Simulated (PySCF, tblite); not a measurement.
# C6H11BO2S: geometry, infrared bands and NMR shifts

Wanted: the infrared bands and NMR shifts of C6H11BO2S (`OB1O[C@@H]2CCC[C@@H](C2)S1`), by calculation.

The runs use tblite 0.8.0 and PySCF 2.14.0, with density-fitted response routines of our own; the level of theory stands in each step. All values are computed, except where a source is named. Atoms count from 0, in the outputs and in this text.

## 1. The molecule as given

21 atoms, charge 0, multiplicity 1; geometry from: force field or distance geometry start.

Bonds of the start (Å): O0–B1 1.48, B1–O2 1.47, O2–C3 1.43, C3–C4 1.57, C4–C5 1.55, C5–C6 1.54, C6–C7 1.54, C7–C8 1.52, C7–S9 1.83, S9–B1 1.88, C8–C3 1.52, O0–H10 0.98, C3–H11 1.11, C4–H12 1.12, C4–H13 1.11, C5–H14 1.11, C5–H15 1.11, C6–H16 1.11, C6–H17 1.11, C7–H18 1.11, C8–H19 1.11, C8–H20 1.12.

## 2. Optimising the geometry with GFN2-xTB

What the job is given:

```
{"job": {"kind": "relax", "xc": "GFN2-xTB", "basis": "xTB"}, "charge": 0, "multiplicity": 1}
O      2.735500    -1.030800     0.249300
B      2.021000     0.180300    -0.198100
O      1.533800     1.127900     0.821100
C      0.104700     1.095100     0.915400
C     -0.474400    -0.256200     1.459600
C     -0.595200    -1.373000     0.388800
C     -1.071600    -0.875300    -0.989000
C     -0.415900     0.446600    -1.442400
C     -0.578700     1.523100    -0.377800
S      1.337000     0.261800    -1.942000
H      3.684000    -0.807500     0.151700
H     -0.165900     1.850600     1.685900
H     -1.498200    -0.055000     1.860300
H      0.148300    -0.616200     2.300100
H     -1.310300    -2.128000     0.764500
H      0.369400    -1.907000     0.292700
H     -2.172100    -0.723800    -0.931400
H     -0.887900    -1.673800    -1.744800
H     -0.968300     0.782800    -2.348300
H     -0.135700     2.482900    -0.731300
H     -1.668500     1.712400    -0.184800
```

Run with:

```
$ OMP_NUM_THREADS=1 python probes_run.py task.json out
```

The driver reads the jobs from task.json and runs them one after another.

Output:

```text
step      E/eV     max force
  0    -847.56139    3.485
  1    -847.96919    2.296
  2    -848.21332    1.730
  3    -848.28838    0.976
  4    -848.36553    0.737
  5    -848.41061    0.605
  6    -848.44214    0.636
  7    -848.48109    0.612
  8    -848.51212    0.618
  9    -848.54483    0.433
 10    -848.57899    0.532
 11    -848.62279    0.497
 12    -848.66651    0.522
 13    -848.70840    0.549
 14    -848.74928    0.534
 15    -848.79305    0.620
 16    -848.84131    0.604
 17    -848.88300    1.053
 18    -848.91128    0.933
 19    -848.96175    0.725
 20    -849.00119    0.502
 21    -849.03807    0.752
 22    -849.07261    0.380
 23    -849.09076    0.582
 24    -849.10204    0.336
 25    -849.10960    0.168
 26    -849.11966    0.168
 27    -849.12296    0.164
 28    -849.12733    0.119
 29    -849.13031    0.135
 30    -849.13358    0.169
 31    -849.13690    0.184
 32    -849.14091    0.187
 33    -849.14520    0.190
 34    -849.14957    0.182
 35    -849.15330    0.157
 36    -849.15622    0.144
 37    -849.15864    0.149
 38    -849.16081    0.152
 39    -849.16289    0.133
 40    -849.16490    0.125
 41    -849.16675    0.131
 42    -849.16856    0.123
 43    -849.17053    0.152
 44    -849.17245    0.134
 45    -849.17387    0.078
 46    -849.17473    0.068
 47    -849.17535    0.051
 48    -849.17594    0.063
 49    -849.17645    0.057
 50    -849.17685    0.075
 51    -849.17719    0.058
 52    -849.17750    0.043
 53    -849.17779    0.048
 54    -849.17807    0.055
 55    -849.17839    0.080
 56    -849.17882    0.082
 57    -849.17930    0.060
 58    -849.17969    0.039
 59    -849.17995    0.044
 60    -849.18022    0.051
 61    -849.18051    0.042
 62    -849.18073    0.027
 63    -849.18084    0.020
 64    -849.18091    0.019
 65    -849.18098    0.024
 66    -849.18106    0.020
 67    -849.18112    0.019
 68    -849.18116    0.016
 69    -849.18119    0.014
 70    -849.18122    0.014
 71    -849.18125    0.012
 72    -849.18128    0.012
 73    -849.18130    0.011
 74    -849.18133    0.014
 75    -849.18137    0.014
 76    -849.18139    0.011
 77    -849.18141    0.011
 78    -849.18143    0.012
 79    -849.18146    0.012
 80    -849.18149    0.012
 81    -849.18152    0.009
```

Relaxation path: (not every step is listed)

```csv
step,energy from step 0 (eV),largest force (eV/Å)
0,0.0000,3.4855
1,-0.4078,2.2961
2,-0.6519,1.7301
3,-0.7270,0.9763
4,-0.8041,0.7372
5,-0.8492,0.6052
6,-0.8808,0.6357
7,-0.9197,0.6121
8,-0.9507,0.6183
14,-1.1879,0.5344
20,-1.4398,0.5020
26,-1.5583,0.1680
32,-1.5795,0.1874
38,-1.5994,0.1517
44,-1.6111,0.1343
50,-1.6155,0.0747
56,-1.6174,0.0825
62,-1.6193,0.0273
68,-1.6198,0.0156
74,-1.6199,0.0140
76,-1.6200,0.0112
77,-1.6200,0.0112
78,-1.6200,0.0121
79,-1.6201,0.0121
80,-1.6201,0.0121
81,-1.6201,0.0095
```

Close pairs (by a distance rule), those that changed most:

```csv
bond,before (Å),after (Å),change (Å)
B1–O2,1.474,1.339,-0.136
O0–B1,1.476,1.349,-0.127
C3–C4,1.568,1.534,-0.033
B1–S9,1.875,1.844,-0.031
C8–H20,1.123,1.092,-0.031
C4–C5,1.552,1.526,-0.026
C4–H12,1.118,1.092,-0.026
C6–H17,1.115,1.091,-0.023
```

The final coordinates are the input of the step that follows.

## 3. Harmonic vibrations with GFN2-xTB

What the job is given:

```
{"job": {"kind": "ir", "xc": "GFN2-xTB", "basis": "xTB"}, "charge": 0, "multiplicity": 1}
O      3.414992    -0.141602     0.130022
B      2.109467     0.135284    -0.065279
O      1.429567     0.618845     0.981794
C      0.054706     0.949519     1.003247
C     -0.778547    -0.252686     1.466585
C     -0.740873    -1.376915     0.435873
C     -1.200477    -0.879328    -0.931159
C     -0.391235     0.332089    -1.386269
C     -0.440572     1.449179    -0.354971
S      1.359790    -0.129145    -1.729088
H      3.905676    -0.468940    -0.622916
H     -0.031089     1.755701     1.744573
H     -1.806388     0.081303     1.620813
H     -0.383642    -0.607582     2.419408
H     -1.379268    -2.199044     0.763193
H      0.279057    -1.760915     0.358173
H     -2.253403    -0.587065    -0.883522
H     -1.100847    -1.676483    -1.669765
H     -0.765518     0.687783    -2.349823
H      0.179027     2.287589    -0.682228
H     -1.469342     1.799358    -0.249130
```

Output:

```text
mode    cm-1     km/mol
  1      81.2      1.48
  2     136.7      0.19
  3     239.2      1.62
  4     270.3      6.30
  5     305.6      0.38
  6     331.9      7.63
  7     350.8      1.56
  8     387.4      0.45
  9     424.1      1.05
 10     470.9     22.66
 11     489.3    170.04
 12     516.7     19.53
 13     550.5      1.65
 14     576.1      8.98
 15     663.3      3.99
 16     748.2     15.94
 17     830.5      5.70
 18     872.4     14.67
 19     889.5      4.32
 20     917.3     42.75
 21     924.0     15.19
 22     940.0      4.41
 23     992.6      8.11
 24    1008.7    298.70
 25    1075.9      9.25
 26    1085.3    274.44
 27    1099.8      4.82
 28    1105.2     24.54
 29    1127.1     97.53
 30    1144.6      0.28
 31    1180.6      6.98
 32    1205.7     18.76
 33    1236.3      0.13
 34    1242.5      5.93
 35    1272.6     23.15
 36    1295.7     97.36
 37    1312.9    124.54
 38    1323.0      3.48
 39    1337.1     27.17
 40    1343.2     24.17
 41    1346.9    113.98
 42    1357.0    117.04
 43    1462.6      2.84
 44    1468.4      1.33
 45    1479.1      3.05
 46    1495.7      5.78
 47    2891.1     53.31
 48    2947.1     14.83
 49    2953.8     23.61
 50    2971.3     31.44
 51    2972.2      3.78
 52    2980.5     22.26
 53    2984.8    112.99
 54    2989.3     13.18
 55    2995.5     49.06
 56    3000.2     41.61
 57    3638.1     32.44
```

The strongest bands and the atoms that carry them (share of the mass-weighted mode):

```csv
cm⁻¹,km/mol,atoms
489,170.0,"H10 81 %, O0 11 %"
1009,298.7,"H10 26 %, O2 16 %"
1085,274.4,"B1 22 %, H16 10 %"
1127,97.5,"H18 22 %, B1 15 %, O2 13 %"
1313,124.5,"H11 25 %, C3 15 %, H18 14 %, B1 11 %"
1347,114.0,"H15 19 %, C5 16 %, B1 16 %"
1357,117.0,"H11 22 %, B1 17 %, H15 13 %, C5 11 %"
2985,113.0,"H12 51 %, H14 13 %, H15 13 %"
```

## 4. Nuclear shieldings: PBE0/pcSseg-1

Settings changed since step 3:

```diff
@@ -1,2 +1,2 @@
-{"job": {"kind": "ir", "xc": "GFN2-xTB", "basis": "xTB"}, "charge": 0, "multiplicity": 1}
+{"job": {"kind": "nmr", "xc": "PBE0", "basis": "pcSseg-1"}, "charge": 0, "multiplicity": 1}
 O      3.414992    -0.141602     0.130022
```

Level: GIAO PBE0/pcSseg-1 NMR shielding, non-relativistic, gas phase.

Output:

```text
coarse grid: 18224 points
cycle   1  E = -808.0000118709  dE =  1.629e+00  |g| = 8.604e-01  |ddm| = 4.171e+00
cycle   2  E = -807.8654264648  dE =  1.346e-01  |g| = 1.230e+00  |ddm| = 1.617e+00
cycle   3  E = -808.1384533399  dE = -2.730e-01  |g| = 1.107e-01  |ddm| = 1.074e+00
cycle   4  E = -808.1408984375  dE = -2.445e-03  |g| = 4.450e-02  |ddm| = 1.454e-01
cycle   5  E = -808.1413177324  dE = -4.193e-04  |g| = 1.198e-02  |ddm| = 4.768e-02
cycle   6  E = -808.1413430153  dE = -2.528e-05  |g| = 4.726e-03  |ddm| = 1.407e-02
cycle   7  E = -808.1413468515  dE = -3.836e-06  |g| = 8.143e-04  |ddm| = 3.632e-03
final grid: 171712 points
cycle   8  E = -808.2242922904  dE = -6.713e-05  |g| = 1.288e-02  |ddm| = 4.265e-02
cycle   9  E = -808.2242554813  dE =  3.681e-05  |g| = 1.859e-02  |ddm| = 2.595e-02
cycle  10  E = -808.2243273694  dE = -7.189e-05  |g| = 1.224e-03  |ddm| = 1.627e-02
cycle  11  E = -808.2243276883  dE = -3.189e-07  |g| = 3.746e-04  |ddm| = 1.654e-03
cycle  12  E = -808.2243277209  dE = -3.256e-08  |g| = 9.116e-05  |ddm| = 4.840e-04
cycle  13  E = -808.2243277225  dE = -1.624e-09  |g| = 3.709e-05  |ddm| = 1.204e-04
cycle  14  E = -808.2243277228  dE = -2.694e-10  |g| = 7.016e-06  |ddm| = 3.417e-05
converged SCF energy = -808.2243277228

GIAO shielding tensors (ppm)
atom      isotropic    diamagn.    paramagn.     s11        s22        s33       span
  0 O      209.193     382.771    -173.578    103.191    253.868    270.520    167.329
  1 B       74.760     195.026    -120.266     60.700     68.391     95.190     34.490
  2 O      180.514     394.017    -213.503     35.824    205.881    299.837    264.014
  3 C      115.928     243.429    -127.501     90.217    102.977    154.590     64.373
  4 C      150.916     247.785     -96.869    141.814    149.565    161.370     19.556
  5 C      169.082     247.427     -78.345    160.668    168.387    178.192     17.524
  6 C      149.997     247.525     -97.527    139.797    146.611    163.584     23.786
  7 C      145.932     249.529    -103.597    125.760    149.543    162.494     36.734
  8 C      149.812     249.355     -99.542    137.496    147.867    164.075     26.579
  9 S      557.614    1059.172    -501.558    436.286    573.533    663.024    226.738
 10 H       27.800      30.038      -2.237     21.297     25.398     36.706     15.409
 11 H       27.182      29.866      -2.684     22.932     25.670     32.944     10.011
 12 H       30.432      30.870      -0.438     26.745     27.702     36.848     10.103
 13 H       29.643      29.627       0.016     25.460     27.048     36.420     10.960
 14 H       30.258      29.366       0.892     24.909     27.500     38.365     13.457
 15 H       29.406      30.731      -1.326     25.640     29.779     32.798      7.158
 16 H       30.108      30.793      -0.685     25.870     27.605     36.849     10.979
 17 H       29.904      30.476      -0.572     25.333     27.736     36.642     11.308
 18 H       28.506      31.685      -3.179     23.326     26.474     35.717     12.390
 19 H       29.673      30.778      -1.104     25.688     27.353     35.978     10.290
 20 H       29.967      31.376      -1.409     26.691     27.270     35.941      9.249
```

Wall time 2.4 min (1 thread of Intel Xeon at 2.50GHz, shared host); peak memory 1.1 GiB.

The references, computed at this level on geometries of the same kind, shield at (ppm): 1H TMS 31.72, 13C TMS 186.9, 17O H2O 336.1, 11B BF3·OEt2 100.1, 33S CS2 504. Their shielding less the atom's gives the shift. The references are single molecules in the gas phase, so shifts against H2O, NH3, PH3, H3PO4 or CFCl3 are not on the usual liquid scales and can be off by tens of ppm.

```csv
atoms,environment,σ (ppm),δ (ppm),δ scaled to CDCl3
C3,sp3 CH bonded to O,115.9,71.0,67.4
C7,sp3 CH bonded to S,145.9,41.0,33.7
C8,sp3 CH2 in a ring,149.8,37.1,34.3
C6,sp3 CH2 in a ring,150.0,36.9,34.1
C4,sp3 CH2 in a ring,150.9,36.0,33.2
C5,sp3 CH2 in a ring,169.1,17.8,15.5
H11,hydrogen on an sp3 CH bonded to O,27.18,4.54,4.38
H10,hydrogen on an oxygen bonded to B,27.80,3.92,–
H18,hydrogen on an sp3 CH bonded to S,28.51,3.21,3.13
H15,hydrogen on an sp3 CH2 in a ring,29.41,2.31,2.28
H13,hydrogen on an sp3 CH2 in a ring,29.64,2.07,2.06
H19,hydrogen on an sp3 CH2 in a ring,29.67,2.04,2.03
H17,hydrogen on an sp3 CH2 in a ring,29.90,1.81,1.81
H20,hydrogen on an sp3 CH2 in a ring,29.97,1.75,1.75
H16,hydrogen on an sp3 CH2 in a ring,30.11,1.61,1.62
H14,hydrogen on an sp3 CH2 in a ring,30.26,1.46,1.48
H12,hydrogen on an sp3 CH2 in a ring,30.43,1.29,1.32
O2,"oxygen bonded to C, B, in a 6-membered ring",180.5,155.6,–
O0,"oxygen bonded to B, H",209.2,126.9,–
B1,"boron bonded to 2 O, S, in a 6-membered ring",74.8,25.3,–
S9,"sulfur bonded to C, B, in a 6-membered ring",558,-54,–
```

The scaled column applies a straight-line fit of computed shieldings to shifts measured in CDCl3, with any fitted terms for Cl, Br or S neighbours (root-mean-square error 0.16 ppm for H, 1.9 ppm for C).

The run also stored atomic charges by several schemes (e):

```csv
atoms,Mulliken,IAO,Hirshfeld,ESP fit
O0,-0.39,-0.54,-0.26,-0.69
B1,0.54,0.35,0.20,0.67
O2,-0.47,-0.39,-0.17,-0.48
C3,0.05,0.09,0.06,0.58
C4,-0.16,-0.27,-0.08,-0.38
C5,-0.25,-0.26,-0.07,0.31
C6,-0.13,-0.26,-0.08,-0.48
C7,-0.39,-0.17,-0.02,0.47
C8,-0.15,-0.28,-0.08,-0.74
S9,-0.21,-0.06,-0.08,-0.49
```

Mayer bond orders: O0–B1 1.23, B1–O2 1.15, O2–C3 0.85, C3–C4 1.01, C4–C5 1.03, C5–C6 1.03, C6–C7 0.99, C7–C8 0.99, C7–S9 0.98, S9–B1 1.03, C8–C3 1.02.

Ring of atoms B1, O2, C3, C7, C8, S9: NICS(0) -3.6, NICS(1) -2.7, NICS(1)zz -2.6 ppm (means of both faces).

The two faces differ (NICS(1)zz -5.6 and 0.4 ppm).

Ring of atoms C3, C4, C5, C6, C7, C8: NICS(0) -1.6, NICS(1) -2.5, NICS(1)zz 0.8 ppm (means of both faces).

## 5. Summary of results

| quantity | value |
| --- | --- |
| strongest single infrared mode (GFN2-xTB) | 1009 cm⁻¹, 299 km/mol |
| zero-point energy (GFN2-xTB) | 107.6 kcal/mol |
| 13C shifts against TMS (PBE0/pcSseg-1) | 71.0, 41.0, 37.1, 36.9, 36.0, 17.8 ppm |
| 1H shifts against TMS (PBE0/pcSseg-1) | 4.54, 3.92, 3.21, 2.31, 2.07, 2.04, 1.81, 1.75, 1.61, 1.46, 1.29 ppm |
| 17O shifts against H2O (PBE0/pcSseg-1) | 155.6, 126.9 ppm |
| 11B shifts against BF3·OEt2 (PBE0/pcSseg-1) | 25.3 ppm |
| 33S shifts against CS2 (PBE0/pcSseg-1) | -54 ppm |

Relaxing lowered the energy by 1.620 eV in 81 steps; the close pair that moved most is B1–O2, from 1.474 to 1.339 Å. No mode is imaginary among the 57: a minimum at this level. The strongest single mode, at 1009 cm⁻¹, is spread over many atoms; the largest shares are those of H10, O2. Unscaled tight-binding wavenumbers are off by several per cent, some by more. Its intensities can rank the bands wrongly. The most deshielded carbon is C3 (sp3 CH bonded to O), at 71.0 ppm: pulled downfield by the heteroatom. The most deshielded hydrogen is H11 (hydrogen on an sp3 CH bonded to O), at 4.54 ppm: its carbon carries O, an electronegative neighbour. At PBE0/pcSseg-1: The widest tensor belongs to O2: span 264 ppm, with a paramagnetic part of -214 ppm.
